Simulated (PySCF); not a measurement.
# CH4BFO (SMILES COBF) at PBE/def2-TZVP

What is the vertical singlet–triplet gap of CH4BFO at PBE/def2-TZVP? 

Program for the calculation: PySCF 2.14.0.

2 further runs of the same task are left out: 2 set aside as unsound or not needed.

### Step 1. Starting point

The species is CH4BFO (8 atoms), meant as a singlet with charge 0. SMILES: `COBF`. The coordinates come from a PBE0-D4/def2-TZVP relaxation. This is one conformer, not always the lowest.

Bond lengths: C1–O2 1.413 Å, O2–B3 1.339 Å, B3–F4 1.325 Å, C1–H5 1.093 Å, C1–H6 1.091 Å, C1–H7 1.091 Å, B3–H8 1.199 Å. Angles: C1–O2–B3 121.8°, O2–B3–F4 117.6°, O2–C1–H5 111.6°, O2–C1–H6 108.9°, O2–C1–H7 108.9°, O2–B3–H8 123.0°, F4–B3–H8 119.3°, H5–C1–H6 109.3°, H5–C1–H7 109.3°, H6–C1–H7 108.8°.

### Step 2. The energy at PBE/def2-TZVP

Input file input.py:

```python
from pyscf import gto, dft

mol = gto.M(
    atom=[
    ('C', (-0.192200, 1.053800, -0.054400)),
    ('O', (0.124300, -0.158000, -0.708000)),
    ('B', (0.270900, -1.305800, -0.034500)),
    ('F', (0.567600, -2.393000, -0.730600)),
    ('H', (-0.296900, 0.914100, 1.025000)),
    ('H', (-1.128700, 1.440000, -0.460100)),
    ('H', (0.601100, 1.777800, -0.248400)),
    ('H', (0.145900, -1.386100, 1.155100)),
],
    max_memory=1860,
    charge=0,
    basis='def2-tzvp',
    verbose=3,
)

mf = dft.RKS(mol, xc='pbe')
mf.conv_tol = 1e-10
mf.grids.level = 2
mf.kernel()
if not mf.converged:
    mf = mf.newton().run(mf.mo_coeff, mf.mo_occ)

e_tot = mf.e_tot
print('E = %.10f Eh' % e_tot)
```

Command:

```console
$ OMP_NUM_THREADS=1 python input.py
```

The log of the run:

```text
converged SCF energy = -240.348452685278
E = -240.3484526853 Eh
```

Run time: 4.8 s. Hardware: 1 thread of AMD EPYC 9R45 (Zen 5), shared host; peak memory 0.94 GiB.

### Step 3. The triplet, same level

Input file job.py:

```python
from pyscf import gto, dft

mol = gto.M(
    atom='''
C       -0.192200       1.053800      -0.054400
O        0.124300      -0.158000      -0.708000
B        0.270900      -1.305800      -0.034500
F        0.567600      -2.393000      -0.730600
H       -0.296900       0.914100       1.025000
H       -1.128700       1.440000      -0.460100
H        0.601100       1.777800      -0.248400
H        0.145900      -1.386100       1.155100
''',
    verbose=4,
    basis='def2-tzvp',
    max_memory=1860,
    spin=2,
)

mf = dft.UKS(mol, xc='pbe')
mf.grids.level = 2
mf.conv_tol = 1e-10
mf.kernel()
if not mf.converged:
    mf = mf.newton().run(mf.mo_coeff, mf.mo_occ)

etot = mf.e_tot
print('E = %.10f Eh' % etot)
```

Command:

```console
$ OMP_NUM_THREADS=1 python job.py
```

The log of the run:

```text
PySCF version 2.14.0

[... 66 lines left out ...]
[... the frontier-level lines of each cycle are left out ...]
[... 17 lines left out ...]
[... 12 lines left out ...]
[... 12 lines left out ...]
[... 17 lines left out ...]
[... 12 lines left out ...]
[... 17 lines left out ...]
[... 17 lines left out ...]
[... 17 lines left out ...]
[... 17 lines left out ...]
[... 5 lines left out ...]

cycle= 27 E= -240.094433004324  delta_E= -2.44e-09  |g|= 0.000103  |ddm|= 0.000221


cycle= 28 E= -240.094433011152  delta_E= -6.83e-09  |g|= 2.97e-05  |ddm|= 0.00011


cycle= 29 E= -240.094433011664  delta_E= -5.12e-10  |g|= 1.32e-05  |ddm|= 2.72e-05


cycle= 30 E= -240.094433011787  delta_E= -1.23e-10  |g|= 2.73e-06  |ddm|= 1.79e-05


cycle= 31 E= -240.09443301179  delta_E= -3.18e-12  |g|= 1.91e-06  |ddm|= 1.96e-06


Extra cycle  E= -240.094433010844  delta_E= 9.46e-10  |g|= 3.65e-05  |ddm|= 6.76e-05
converged SCF energy = -240.094433010844  <S^2> = 2.0026151  2S+1 = 3.0017429
E = -240.0944330108 Eh
```

Wall time 14 s (1 thread of AMD EPYC 9R45 (Zen 5), shared host); peak memory 0.96 GiB.

### Step 4. What came out

Level: PBE/def2-TZVP.

| quantity | value |
| --- | --- |
| singlet: total energy | -240.34845 Eh |
| singlet: dipole moment | 2.43 D |
| singlet: HOMO energy | -7.75 eV |
| singlet: LUMO energy | -0.60 eV |
| singlet: HOMO–LUMO gap | 7.15 eV |
| triplet: total energy | -240.09443 Eh |
| triplet: dipole moment | 3.98 D |
| triplet: HOMO energy (highest over α and β) | -1.31 eV |
| triplet: ⟨S²⟩ | 2.003 |
| vertical energy of the triplet above the singlet | 6.912 eV |

At this shape the triplet lies 6.91 eV (667 kJ/mol) above the singlet. Mulliken charges (singlet) run from -0.20 on F4 to +0.23 on B3. Mulliken charges (triplet) run from -0.27 on B3 to +0.17 on H6.
